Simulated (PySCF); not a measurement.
# AsBH12N2Si2: NMR shifts at several levels of theory, part 2 of 2

PySCF 2.14.0. Atoms count from 0.

### Step 6. Nuclear shieldings: B3LYP/pcSseg-1

What the job is given:

```
{"job": {"kind": "nmr", "xc": "B3LYP", "basis": "pcSseg-1", "pop": false}, "charge": 0, "multiplicity": 1}
N      0.396535    -1.282552     1.505009
B     -0.034294     0.043703     1.317700
As     2.734547    -1.005329    -0.945053
N     -0.964921     0.432985     0.285170
Si    -1.376093     2.127766     0.060487
Si    -1.688118    -0.769364    -0.772579
H      1.042115    -1.522995     2.243686
H      0.099089    -2.085368     0.964843
H      0.420472     0.886487     2.060108
H      3.773925    -0.462637    -1.925001
H      1.789123     0.161548    -1.197031
H      3.391708    -0.300001     0.234669
H     -2.830599     2.366248     0.316898
H     -0.563783     2.957265     0.993225
H     -1.097657     2.544209    -1.349388
H     -2.679995    -0.078805    -1.648851
H     -2.378677    -1.830306     0.023230
H     -0.659498    -1.439763    -1.626543
```

Level: GIAO B3LYP/pcSseg-1 NMR shielding, non-relativistic, gas phase.

Standard output:

```text
coarse grid: 65240 points
cycle   1  E = -2956.2761536658  dE = -8.221e-01  |g| = 9.099e-01  |ddm| = 3.640e+00
cycle   2  E = -2956.1806731741  dE =  9.548e-02  |g| = 1.008e+00  |ddm| = 1.169e+00
cycle   3  E = -2956.3492893268  dE = -1.686e-01  |g| = 2.564e-01  |ddm| = 9.342e-01
cycle   4  E = -2956.3627034883  dE = -1.341e-02  |g| = 6.273e-02  |ddm| = 2.096e-01
cycle   5  E = -2956.3632106904  dE = -5.072e-04  |g| = 2.409e-02  |ddm| = 5.427e-02
cycle   6  E = -2956.3633319739  dE = -1.213e-04  |g| = 4.271e-03  |ddm| = 1.617e-02
cycle   7  E = -2956.3633348064  dE = -2.833e-06  |g| = 9.988e-04  |ddm| = 5.026e-03
final grid: 134584 points
cycle   8  E = -2956.3633101991  dE = -8.018e-09  |g| = 1.280e-03  |ddm| = 3.648e-03
cycle   9  E = -2956.3633099603  dE =  2.388e-07  |g| = 1.798e-03  |ddm| = 3.256e-03
cycle  10  E = -2956.3633105414  dE = -5.812e-07  |g| = 2.469e-04  |ddm| = 1.623e-03
cycle  11  E = -2956.3633105550  dE = -1.357e-08  |g| = 4.488e-05  |ddm| = 2.200e-04
cycle  12  E = -2956.3633105554  dE = -4.352e-10  |g| = 4.956e-06  |ddm| = 4.555e-05
converged SCF energy = -2956.3633105554

GIAO shielding tensors (ppm)
atom      isotropic    diamagn.    paramagn.     s11        s22        s33       span
  0 N      171.954     319.819    -147.865    103.910    204.788    207.164    103.254
  1 B       68.195     196.863    -128.669     36.674     66.191    101.719     65.045
  2 As    1834.982    2876.953   -1041.970   1756.303   1860.210   1888.434    132.132
  3 N      211.524     330.509    -118.985    132.150    238.801    263.621    131.471
  4 Si     379.080     878.920    -499.841    324.581    359.219    453.440    128.859
  5 Si     398.530     880.790    -482.259    360.998    374.863    459.730     98.733
  6 H       28.556      31.330      -2.774     24.414     25.089     36.164     11.751
  7 H       28.641      33.997      -5.356     25.175     26.395     34.353      9.178
  8 H       27.081      32.386      -5.306     24.692     28.080     28.471      3.779
  9 H       29.019      28.917       0.102     22.117     23.211     41.730     19.613
 10 H       29.144      32.374      -3.230     21.563     25.431     40.438     18.875
 11 H       29.112      30.189      -1.077     21.871     25.679     39.784     17.914
 12 H       26.748      28.142      -1.393     23.131     24.783     32.331      9.200
 13 H       26.658      29.204      -2.546     23.570     25.462     30.943      7.373
 14 H       26.734      29.476      -2.741     23.347     25.288     31.568      8.222
 15 H       26.903      29.439      -2.536     23.350     25.794     31.565      8.215
 16 H       26.845      29.820      -2.975     23.854     24.646     32.035      8.181
 17 H       26.699      31.383      -4.685     22.503     27.047     30.547      8.044
```

Run time: 23 s. Hardware: 1 thread, shared host.

This run: δ N0 91.6, N3 52.0, B1 29.6, As2 29, H13 4.72, H17 4.68 ppm.

### Step 7. NMR shieldings: PBE0/pcSseg-1

Same as in step 6 but for these lines:

```diff
@@ -1,2 +1,2 @@
-{"job": {"kind": "nmr", "xc": "B3LYP", "basis": "pcSseg-1", "pop": false}, "charge": 0, "multiplicity": 1}
+{"job": {"kind": "nmr", "xc": "PBE0", "basis": "pcSseg-1", "pop": false}, "charge": 0, "multiplicity": 1}
 N      0.396535    -1.282552     1.505009
```

Level: GIAO PBE0/pcSseg-1 NMR shielding, non-relativistic, gas phase.

Standard output:

```text
coarse grid: 65240 points
cycle   1  E = -2955.4900535434  dE = -8.318e-01  |g| = 8.224e-01  |ddm| = 3.624e+00
cycle   2  E = -2955.4442967255  dE =  4.576e-02  |g| = 8.108e-01  |ddm| = 9.570e-01
cycle   3  E = -2955.5481421701  dE = -1.038e-01  |g| = 2.077e-01  |ddm| = 7.261e-01
cycle   4  E = -2955.5570312060  dE = -8.889e-03  |g| = 5.236e-02  |ddm| = 1.730e-01
cycle   5  E = -2955.5574177083  dE = -3.865e-04  |g| = 1.666e-02  |ddm| = 4.286e-02
cycle   6  E = -2955.5574763676  dE = -5.866e-05  |g| = 3.225e-03  |ddm| = 1.172e-02
cycle   7  E = -2955.5574779902  dE = -1.623e-06  |g| = 7.630e-04  |ddm| = 3.390e-03
final grid: 134584 points
cycle   8  E = -2955.5574724249  dE = -4.828e-08  |g| = 9.210e-04  |ddm| = 2.726e-03
cycle   9  E = -2955.5574723461  dE =  7.879e-08  |g| = 1.207e-03  |ddm| = 2.112e-03
cycle  10  E = -2955.5574725877  dE = -2.415e-07  |g| = 1.510e-04  |ddm| = 1.026e-03
cycle  11  E = -2955.5574725927  dE = -5.031e-09  |g| = 2.916e-05  |ddm| = 1.353e-04
cycle  12  E = -2955.5574725929  dE = -1.828e-10  |g| = 3.039e-06  |ddm| = 2.920e-05
converged SCF energy = -2955.5574725929

GIAO shielding tensors (ppm)
atom      isotropic    diamagn.    paramagn.     s11        s22        s33       span
  0 N      174.984     320.461    -145.477    104.817    207.664    212.470    107.653
  1 B       71.647     197.188    -125.540     40.707     69.062    105.173     64.466
  2 As    1884.139    2877.914    -993.775   1799.780   1911.922   1940.713    140.933
  3 N      218.212     330.644    -112.432    138.417    245.889    270.331    131.914
  4 Si     388.765     879.099    -490.334    333.871    367.728    464.696    130.825
  5 Si     408.648     880.978    -472.330    370.281    384.805    470.857    100.576
  6 H       28.357      31.244      -2.886     24.063     24.845     36.164     12.101
  7 H       28.443      33.823      -5.380     24.936     26.094     34.300      9.364
  8 H       26.883      32.093      -5.209     24.433     27.839     28.378      3.945
  9 H       28.833      28.681       0.151     21.788     22.889     41.822     20.034
 10 H       28.966      32.070      -3.104     21.254     25.137     40.506     19.253
 11 H       28.936      29.943      -1.008     21.570     25.381     39.857     18.287
 12 H       26.534      27.972      -1.438     22.869     24.530     32.202      9.333
 13 H       26.434      28.922      -2.488     23.287     25.210     30.804      7.517
 14 H       26.517      29.172      -2.655     23.081     25.039     31.430      8.350
 15 H       26.677      29.269      -2.592     23.057     25.553     31.421      8.364
 16 H       26.643      29.632      -2.990     23.608     24.394     31.926      8.317
 17 H       26.488      31.064      -4.576     22.221     26.843     30.401      8.181
```

Wall time 23 s (1 thread, shared host).

This run: δ N0 90.7, N3 47.5, B1 29.1, As2 26, H13 4.83, H17 4.78 ppm.

### Step 8. NMR shieldings: mPW1PW91/pcSseg-1

Same as in step 7 but for these lines:

```diff
@@ -1,2 +1,2 @@
-{"job": {"kind": "nmr", "xc": "PBE0", "basis": "pcSseg-1", "pop": false}, "charge": 0, "multiplicity": 1}
+{"job": {"kind": "nmr", "xc": "mPW1PW91", "basis": "pcSseg-1", "pop": false}, "charge": 0, "multiplicity": 1}
 N      0.396535    -1.282552     1.505009
```

Level: GIAO mPW1PW91/pcSseg-1 NMR shielding, non-relativistic, gas phase.

Standard output:

```text
coarse grid: 65240 points
cycle   1  E = -2956.3485148721  dE = -8.306e-01  |g| = 8.219e-01  |ddm| = 3.622e+00
cycle   2  E = -2956.2994822954  dE =  4.903e-02  |g| = 8.225e-01  |ddm| = 9.679e-01
cycle   3  E = -2956.4087134149  dE = -1.092e-01  |g| = 2.067e-01  |ddm| = 7.312e-01
cycle   4  E = -2956.4174805638  dE = -8.767e-03  |g| = 5.244e-02  |ddm| = 1.706e-01
cycle   5  E = -2956.4178671649  dE = -3.866e-04  |g| = 1.688e-02  |ddm| = 4.266e-02
cycle   6  E = -2956.4179272686  dE = -6.010e-05  |g| = 3.200e-03  |ddm| = 1.174e-02
cycle   7  E = -2956.4179288394  dE = -1.571e-06  |g| = 7.703e-04  |ddm| = 3.410e-03
final grid: 134584 points
cycle   8  E = -2956.4179093188  dE = -5.257e-08  |g| = 9.421e-04  |ddm| = 2.754e-03
cycle   9  E = -2956.4179092489  dE =  6.997e-08  |g| = 1.213e-03  |ddm| = 2.120e-03
cycle  10  E = -2956.4179094835  dE = -2.347e-07  |g| = 1.461e-04  |ddm| = 1.024e-03
cycle  11  E = -2956.4179094882  dE = -4.671e-09  |g| = 2.969e-05  |ddm| = 1.292e-04
cycle  12  E = -2956.4179094884  dE = -2.042e-10  |g| = 3.294e-06  |ddm| = 2.967e-05
converged SCF energy = -2956.4179094884

GIAO shielding tensors (ppm)
atom      isotropic    diamagn.    paramagn.     s11        s22        s33       span
  0 N      174.558     320.620    -146.062    104.822    207.254    211.597    106.775
  1 B       71.624     197.152    -125.528     40.783     69.028    105.061     64.279
  2 As    1872.493    2878.143   -1005.650   1789.378   1900.258   1927.845    138.468
  3 N      217.488     330.991    -113.503    137.902    244.858    269.704    131.802
  4 Si     387.443     879.147    -491.704    333.836    366.689    461.804    127.968
  5 Si     406.808     881.040    -474.232    369.012    383.625    467.786     98.775
  6 H       28.430      31.284      -2.853     24.164     24.915     36.211     12.046
  7 H       28.513      33.865      -5.353     24.994     26.204     34.340      9.346
  8 H       26.969      32.196      -5.228     24.518     27.921     28.467      3.948
  9 H       28.884      28.738       0.146     21.861     22.975     41.816     19.956
 10 H       29.007      32.198      -3.192     21.313     25.204     40.503     19.190
 11 H       28.987      30.033      -1.046     21.642     25.457     39.863     18.221
 12 H       26.631      28.034      -1.403     22.977     24.634     32.283      9.306
 13 H       26.535      29.004      -2.469     23.381     25.313     30.911      7.530
 14 H       26.615      29.260      -2.645     23.185     25.143     31.517      8.332
 15 H       26.773      29.340      -2.566     23.147     25.650     31.523      8.376
 16 H       26.738      29.708      -2.971     23.708     24.500     32.005      8.298
 17 H       26.583      31.163      -4.580     22.333     26.929     30.487      8.154
```

It took 24 s on 1 thread, shared host.

This run: δ N0 89.6, N3 46.7, B1 29.2, As2 25, H13 4.78, H17 4.73 ppm.

### Step 9. Comparing the runs: NMR shifts

Shifts (ppm) of some atoms, chosen among heavy atoms and hydrogens apart, with basis size and wall time:

```tsv
run	H17	H15	N0	N3	B1	Si4	Si5	functions	time
KT2/pcSseg-1	4.92	4.68	90.0	50.0	25.0	-37.1	-59.1	200	30 s
KT3/pcSseg-1	4.69	4.45	86.4	46.6	24.8	-39.7	-58.7	200	31 s
B97-D/pcSseg-1	4.74	4.49	88.2	49.0	26.3	-40.1	-59.3	200	30 s
B3LYP/pcSseg-1	4.68	4.48	91.6	52.0	29.6	-41.2	-60.7	200	23 s
PBE0/pcSseg-1	4.78	4.59	90.7	47.5	29.1	-36.8	-56.7	200	23 s
mPW1PW91/pcSseg-1	4.73	4.54	89.6	46.7	29.2	-36.6	-56.0	200	24 s
```

### Step 10. Results

The summary covers parts 1 to 2.

| quantity | value |
| --- | --- |
| point group | C1 |
| rotational constants (main isotopes) | 1.85, 0.53, 0.51 GHz |
| 1H shifts against TMS (KT2/pcSseg-1) | 4.93, 4.92, 4.86, 4.83, 4.74, 4.68, 4.34, 2.89, 2.86, 2.35, 2.22, 2.17 ppm |
| 15N shifts against NH3 (KT2/pcSseg-1) | 90.0, 50.0 ppm |
| 11B shifts against BF3·OEt2 (KT2/pcSseg-1) | 25.0 ppm |
| 75As shifts against AsH3 (KT2/pcSseg-1) | 25 ppm |
| 29Si shifts against TMS (KT2/pcSseg-1) | -37.1, -59.1 ppm |
| range of the shift of N3 | 46.6 to 52.0 ppm |

**Reading.** Single values in the summary come from the first run of each kind that ended normally (KT2/pcSseg-1), which need not be the best level. Over 5 steps the energy fell by 0.178 eV; of the close pairs, B1–As2 changed most, 3.472 to 3.727 Å. No frequency check was run at this level, so the end point may be a saddle. The structure rearranged or came apart on optimisation; the results belong to the end geometry, not to the formula as drawn. Shifts at one fixed geometry are not the observed spectrum, which averages over the motion. At KT2/pcSseg-1: Shielding is most anisotropic at As2 (span 145 ppm, paramagnetic term -987 ppm). In ppm, N3 moves most: its shift spreads over 5.4 ppm, from 46.6 (KT3/pcSseg-1) to 52.0 (B3LYP/pcSseg-1). Spin-orbit coupling is left out, which matters for shieldings and couplings at and beside the heavy atoms.
